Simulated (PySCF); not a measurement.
# C4H9ClOSi: runs on many settings

Which settings matter for C4H9ClOSi (`CO[Si@@H](Cl)C1CC1`), and how do bad ones show?

The runs use PySCF 2.14.0, with density-fitted response routines of our own; the level of theory stands in each step. All values are computed, except where a source is named. Atoms count from 0, in the outputs and in this text.

## (1) The molecule as given

16 atoms, charge 0, multiplicity 1; geometry from: GFN2-xTB.

Bonds of the start (Å): C0–O1 1.40, O1–Si2 1.62, Si2–Cl3 2.03, Si2–C4 1.87, C4–C5 1.50, C5–C6 1.49, C6–C4 1.51, C0–H7 1.09, C0–H8 1.09, C0–H9 1.09, Si2–H10 1.46, C4–H11 1.08, C5–H12 1.08, C5–H13 1.08, C6–H14 1.08, C6–H15 1.08.

## (2) NMR shieldings: KT2/pcseg-1

What the job is given:

```
{"job": {"kind": "nmr", "xc": "KT2", "basis": "pcseg-1", "pop": true}, "charge": 0, "multiplicity": 1}
C      3.040603     0.313450     0.519437
O      1.654046     0.502603     0.520252
Si     0.502575    -0.422259    -0.142105
Cl     0.755033    -2.346452     0.448531
C     -1.074938     0.325599     0.534489
C     -2.339371    -0.488556     0.550757
C     -2.209892     0.650525    -0.399221
H      3.291994    -0.726847     0.734863
H      3.467284     0.957187     1.288070
H      3.458109     0.583976    -0.452273
H      0.574695    -0.449743    -1.603674
H     -0.951356     1.009576     1.365693
H     -2.302443    -1.492336     0.154827
H     -3.002671    -0.382997     1.396296
H     -2.088680     0.428924    -1.448584
H     -2.782586     1.546294    -0.211284
```

Method: GIAO KT2/pcseg-1 NMR shielding, non-relativistic, gas phase.

Command:

```sh
OMP_NUM_THREADS=1 python probes_run.py task.json out
```

One launch serves the whole session: the jobs run in the order shown.

Standard output:

```text
coarse grid: 14264 points
cycle   1  E = -992.2970619617  dE =  8.257e-01  |g| = 7.737e-01  |ddm| = 4.020e+00
cycle   2  E = -991.8669178092  dE =  4.301e-01  |g| = 1.620e+00  |ddm| = 2.691e+00
cycle   3  E = -992.4206397204  dE = -5.537e-01  |g| = 2.039e-01  |ddm| = 2.113e+00
cycle   4  E = -992.4301736002  dE = -9.534e-03  |g| = 7.603e-02  |ddm| = 3.185e-01
cycle   5  E = -992.4315605663  dE = -1.387e-03  |g| = 1.810e-02  |ddm| = 9.761e-02
cycle   6  E = -992.4316446635  dE = -8.410e-05  |g| = 5.376e-03  |ddm| = 3.037e-02
cycle   7  E = -992.4316532362  dE = -8.573e-06  |g| = 1.077e-03  |ddm| = 8.952e-03
final grid: 128064 points
cycle   8  E = -992.5051092557  dE = -6.730e-05  |g| = 1.906e-02  |ddm| = 5.189e-02
cycle   9  E = -992.5049105565  dE =  1.987e-04  |g| = 3.442e-02  |ddm| = 5.944e-02
cycle  10  E = -992.5051989164  dE = -2.884e-04  |g| = 3.983e-03  |ddm| = 3.919e-02
cycle  11  E = -992.5052022973  dE = -3.381e-06  |g| = 4.766e-04  |ddm| = 4.145e-03
cycle  12  E = -992.5052023491  dE = -5.179e-08  |g| = 1.644e-04  |ddm| = 7.330e-04
cycle  13  E = -992.5052023561  dE = -7.071e-09  |g| = 3.755e-05  |ddm| = 2.205e-04
cycle  14  E = -992.5052023565  dE = -3.233e-10  |g| = 1.290e-05  |ddm| = 4.750e-05
converged SCF energy = -992.5052023565

GIAO shielding tensors (ppm)
atom      isotropic    diamagn.    paramagn.     s11        s22        s33       span
  0 C      142.167     240.799     -98.631    113.090    119.814    193.598     80.509
  1 O      283.270     399.970    -116.700    225.973    292.465    331.370    105.397
  2 Si     328.696     880.530    -551.835    283.913    323.700    378.474     94.561
  3 Cl     905.577    1151.440    -245.863    811.084    886.285   1019.363    208.279
  4 C      190.030     250.494     -60.464    160.109    175.608    234.373     74.265
  5 C      190.884     254.520     -63.636    162.271    187.949    222.432     60.161
  6 C      189.231     252.436     -63.206    163.044    185.708    218.940     55.896
  7 H       27.673      27.811      -0.138     22.574     26.604     33.841     11.267
  8 H       27.655      27.162       0.492     23.298     25.179     34.487     11.190
  9 H       27.915      27.491       0.423     23.519     25.256     34.969     11.450
 10 H       26.471      31.230      -4.759     22.982     24.541     31.890      8.907
 11 H       31.647      32.551      -0.904     24.421     29.134     41.386     16.965
 12 H       31.493      31.944      -0.451     25.462     29.703     39.316     13.854
 13 H       31.121      30.408       0.713     25.465     26.572     41.326     15.860
 14 H       31.457      31.775      -0.318     25.655     29.007     39.710     14.056
 15 H       31.125      30.225       0.900     25.343     26.630     41.403     16.060
```

Run time: 70 s. Hardware: 1 thread, shared host.

Shifts follow as δ = σ(reference) − σ, with reference shieldings (ppm) from runs at the same level and on the same kind of geometry: 1H TMS 31.78, 13C TMS 195.1, 29Si TMS 321.8, 17O H2O 335.2. The references are single molecules in the gas phase, so shifts against H2O, NH3, PH3, H3PO4 or CFCl3 are not on the usual liquid scales and can be off by tens of ppm. Atoms listed in one row are averaged.

```
     atoms                               environment  σ (ppm)  δ (ppm)
        C0                 methyl carbon bonded to O    142.2     52.9
        C6                three-membered-ring carbon    189.2      5.8
        C4                three-membered-ring carbon    190.0      5.0
        C5                three-membered-ring carbon    190.9      4.2
       H10  hydrogen on a silicon bonded to C, Cl, O    26.47     5.31
H7, H8, H9   hydrogen on a methyl carbon bonded to O    27.75     4.04
       H13  hydrogen on a three-membered-ring carbon    31.12     0.66
       H15  hydrogen on a three-membered-ring carbon    31.13     0.66
       H14  hydrogen on a three-membered-ring carbon    31.46     0.33
       H12  hydrogen on a three-membered-ring carbon    31.49     0.29
       H11  hydrogen on a three-membered-ring carbon    31.65     0.14
        O1                    oxygen bonded to C, Si    283.3     51.9
       Si2             silicon bonded to C, Cl, O, H    328.7     -6.9
       Cl3                     chlorine bonded to Si      906        –
```

Charges from the same density, by scheme (e):

```
atoms  Mulliken    IAO  Hirshfeld  ESP fit
   C0      0.04  -0.19      -0.02    -0.09
   O1     -0.56  -0.61      -0.21    -0.32
  Si2      0.72   1.07       0.38     0.38
  Cl3     -0.26  -0.31      -0.13    -0.18
   C4     -0.41  -0.43      -0.13    -0.22
   C5     -0.17  -0.28      -0.08    -0.29
   C6     -0.17  -0.28      -0.07    -0.27
```

Mayer bond orders: C0–O1 0.90, O1–Si2 1.11, Si2–Cl3 1.03, Si2–C4 0.92, C4–C5 0.96, C5–C6 0.99, C6–C4 0.96.

Ring of atoms C4, C5, C6: NICS(0) -43.5, NICS(1) -8.6, NICS(1)zz -22.8 ppm (means of both faces).

In rings of three or four atoms NICS is ruled by the nearby σ bonds, so it says little on aromaticity.

## (3) TDDFT and polarisability: PBE0/pcSseg-0

The job, as its differences from that of step 2:

```diff
@@ -1,2 +1,2 @@
-{"job": {"kind": "nmr", "xc": "KT2", "basis": "pcseg-1", "pop": true}, "charge": 0, "multiplicity": 1}
+{"job": {"kind": "uv", "xc": "PBE0", "basis": "pcSseg-0", "nstates": 6, "ntriplets": 2, "tda": false}, "charge": 0, "multiplicity": 1}
 C      3.040603     0.313450     0.519437
```

With the program's defaults for keys left out, this is: TDDFT PBE0/pcSseg-0, vertical, gas phase, core orbitals frozen in the response.

Standard output:

```text
coarse grid: 14264 points
cycle   1  E = -980.7118143488  dE =  8.928e-01  |g| = 6.414e-01  |ddm| = 4.058e+00
cycle   2  E = -980.6235522403  dE =  8.826e-02  |g| = 9.555e-01  |ddm| = 2.326e+00
cycle   3  E = -980.7964969864  dE = -1.729e-01  |g| = 1.072e-01  |ddm| = 1.493e+00
cycle   4  E = -980.7990959116  dE = -2.599e-03  |g| = 2.623e-02  |ddm| = 1.937e-01
cycle   5  E = -980.7992697026  dE = -1.738e-04  |g| = 3.490e-03  |ddm| = 3.818e-02
cycle   6  E = -980.7992726314  dE = -2.929e-06  |g| = 1.447e-03  |ddm| = 6.872e-03
final grid: 128064 points
cycle   7  E = -980.8438071569  dE = -1.893e-05  |g| = 7.065e-03  |ddm| = 2.610e-02
cycle   8  E = -980.8438028597  dE =  4.297e-06  |g| = 8.492e-03  |ddm| = 1.663e-02
cycle   9  E = -980.8438188642  dE = -1.600e-05  |g| = 9.478e-04  |ddm| = 9.769e-03
cycle  10  E = -980.8438190362  dE = -1.720e-07  |g| = 9.134e-05  |ddm| = 1.233e-03
cycle  11  E = -980.8438190380  dE = -1.782e-09  |g| = 3.612e-05  |ddm| = 1.848e-04
cycle  12  E = -980.8438190383  dE = -3.042e-10  |g| = 1.025e-05  |ddm| = 5.224e-05
converged SCF energy = -980.8438190383

Static polarisability (au): isotropic 64.632, principal 54.542 65.302 74.051

Singlet excitations
state   eV       nm        f      main configurations
  1   7.8067    158.8   0.02678   H->L 0.90
  2   8.1173    152.7   0.00256   H-1->L 0.83, H->L+1 0.11
  3   8.2003    151.2   0.00571   H->L+1 0.76, H-1->L 0.12
  4   8.5235    145.5   0.03140   H-2->L 0.87
  5   8.6702    143.0   0.00769   H-1->L+1 0.46, H-3->L 0.39
  6   8.7172    142.2   0.00252   H-4->L 0.97

Triplet excitations (Tamm-Dancoff, eV): 7.3964 7.7462
```

Wall time 24 s (1 thread, shared host).

Frontier orbitals and where they lie:

```
orbital     eV                         atoms
 HOMO−3  -9.11     C5 32 %, C4 16 %, C6 14 %
 HOMO−2  -8.90    Cl3 28 %, C4 25 %, C6 17 %
 HOMO−1  -8.60     O1 44 %, Cl3 19 %, C4 8 %
   HOMO  -8.27     O1 47 %, H10 12 %, C4 9 %
   LUMO   0.94     Si2 53 %, Cl3 9 %, O1 8 %
 LUMO+1   1.46    Si2 49 %, Cl3 19 %, O1 7 %
 LUMO+2   2.32  Si2 14 %, H11 14 %, H15 13 %
```

With each of the 6 states as a Gaussian band of 0.4 eV half-width at 1/e, the curve within the window shown has maxima at 145 nm (ε 1,800) L/(mol cm). Beyond the last state computed it falls off for lack of states. The curve at chosen wavelengths:

nm, ε (L/mol/cm) and a bar:
```
      137        486 ######
      138        673 ##########
      140       1111 #################
      141       1330 #####################
      142       1524 #########################
      144       1779 #############################
      145       1826 ##############################
      147       1777 #############################
      148       1707 ############################
      149       1626 ##########################
      151       1484 ########################
      152       1437 #######################
      153       1408 #######################
      155       1380 ######################
      156       1366 ######################
      157       1341 #####################
      159       1241 ####################
      160       1161 ##################
      161       1064 ################
      163        838 ############
      164        719 ##########
      166        496 ######
      167        399 #####
      168        314 ###
      170        184 #
      171        137
```

Further results of this job:

```
           property  computed
  dipole moment (D)      1.67
polarisability (Å³)      9.58
 HOMO–LUMO gap (eV)      9.20
      −ε(HOMO) (eV)      8.27
```

## (4) Excited states and response: PBE0/ANO-RCC-VDZP in tetrahydrofuran

The job, as its differences from that of step 3:

```diff
@@ -1,2 +1,2 @@
-{"job": {"kind": "uv", "xc": "PBE0", "basis": "pcSseg-0", "nstates": 6, "ntriplets": 2, "tda": false}, "charge": 0, "multiplicity": 1}
+{"job": {"kind": "uv", "xc": "PBE0", "basis": "ANO-RCC-VDZP", "solvent": "tetrahydrofuran", "nstates": 12, "ntriplets": 5, "tda": true}, "charge": 0, "multiplicity": 1}
 C      3.040603     0.313450     0.519437
```

Method: TDA PBE0/ANO-RCC-VDZP, vertical, IEF-PCM tetrahydrofuran (non-equilibrium linear response), core orbitals frozen in the response.

Standard output:

```text
coarse grid: 14264 points
cycle   1  E = -981.7617071352  dE =  9.621e-01  |g| = 6.738e-01  |ddm| = 5.311e+00
cycle   2  E = -981.6431579231  dE =  1.185e-01  |g| = 1.037e+00  |ddm| = 1.429e+00
cycle   3  E = -981.8564791442  dE = -2.133e-01  |g| = 1.043e-01  |ddm| = 9.339e-01
cycle   4  E = -981.8587010488  dE = -2.222e-03  |g| = 3.549e-02  |ddm| = 1.253e-01
cycle   5  E = -981.8590078282  dE = -3.068e-04  |g| = 6.930e-03  |ddm| = 3.806e-02
cycle   6  E = -981.8590192315  dE = -1.140e-05  |g| = 1.912e-03  |ddm| = 9.188e-03
cycle   7  E = -981.8590202733  dE = -1.042e-06  |g| = 3.040e-04  |ddm| = 2.227e-03
final grid: 128064 points
cycle   8  E = -981.8601012924  dE = -3.099e-05  |g| = 9.806e-03  |ddm| = 4.214e-02
cycle   9  E = -981.8600834987  dE =  1.779e-05  |g| = 1.367e-02  |ddm| = 1.836e-02
cycle  10  E = -981.8601227741  dE = -3.928e-05  |g| = 1.459e-03  |ddm| = 1.110e-02
cycle  11  E = -981.8601232305  dE = -4.565e-07  |g| = 1.813e-04  |ddm| = 1.381e-03
cycle  12  E = -981.8601232374  dE = -6.843e-09  |g| = 5.723e-05  |ddm| = 2.224e-04
cycle  13  E = -981.8601232382  dE = -8.026e-10  |g| = 1.689e-05  |ddm| = 6.973e-05
converged SCF energy = -981.8601232382

Static polarisability (au): isotropic 95.991, principal 82.823 97.361 107.789

Singlet excitations
state   eV       nm        f      main configurations
  1   7.4508    166.4   0.01204   H->L 0.75, H->L+1 0.17
  2   7.6916    161.2   0.00608   H->L+1 0.53, H->L 0.16, H-2->L+1 0.15
  3   7.7929    159.1   0.02143   H-1->L 0.74, H-1->L+1 0.09, H-2->L 0.08
  4   7.8570    157.8   0.01455   H->L+2 0.76, H-2->L 0.15
  5   8.0043    154.9   0.00218   H-2->L+1 0.20, H-2->L 0.19, H-1->L+1 0.17
  6   8.0919    153.2   0.02415   H-2->L 0.37, H-1->L+1 0.14, H-1->L 0.14
  7   8.2270    150.7   0.02668   H-3->L 0.45, H-1->L+2 0.21, H->L+3 0.09
  8   8.2515    150.3   0.05488   H->L+3 0.52, H-2->L+1 0.12, H-1->L+1 0.11
  9   8.2915    149.5   0.01264   H-1->L+1 0.19, H-1->L+2 0.18, H-2->L+1 0.17
 10   8.3604    148.3   0.17544   H-1->L+2 0.44, H-2->L+2 0.18, H->L+3 0.10
 11   8.4095    147.4   0.01747   H-2->L+2 0.56, H-3->L 0.08
 12   8.4851    146.1   0.00389   H-3->L+1 0.39, H-4->L+1 0.30, H->L+4 0.09

Triplet excitations (Tamm-Dancoff, eV): 7.0754 7.4604 7.5613 7.5870 7.8114
```

Wall time 66 s (1 thread, shared host).

In short: HOMO -8.08 eV, LUMO 0.63 eV; lowest singlet 7.45 eV.

(Continued in part 2 of 2.)
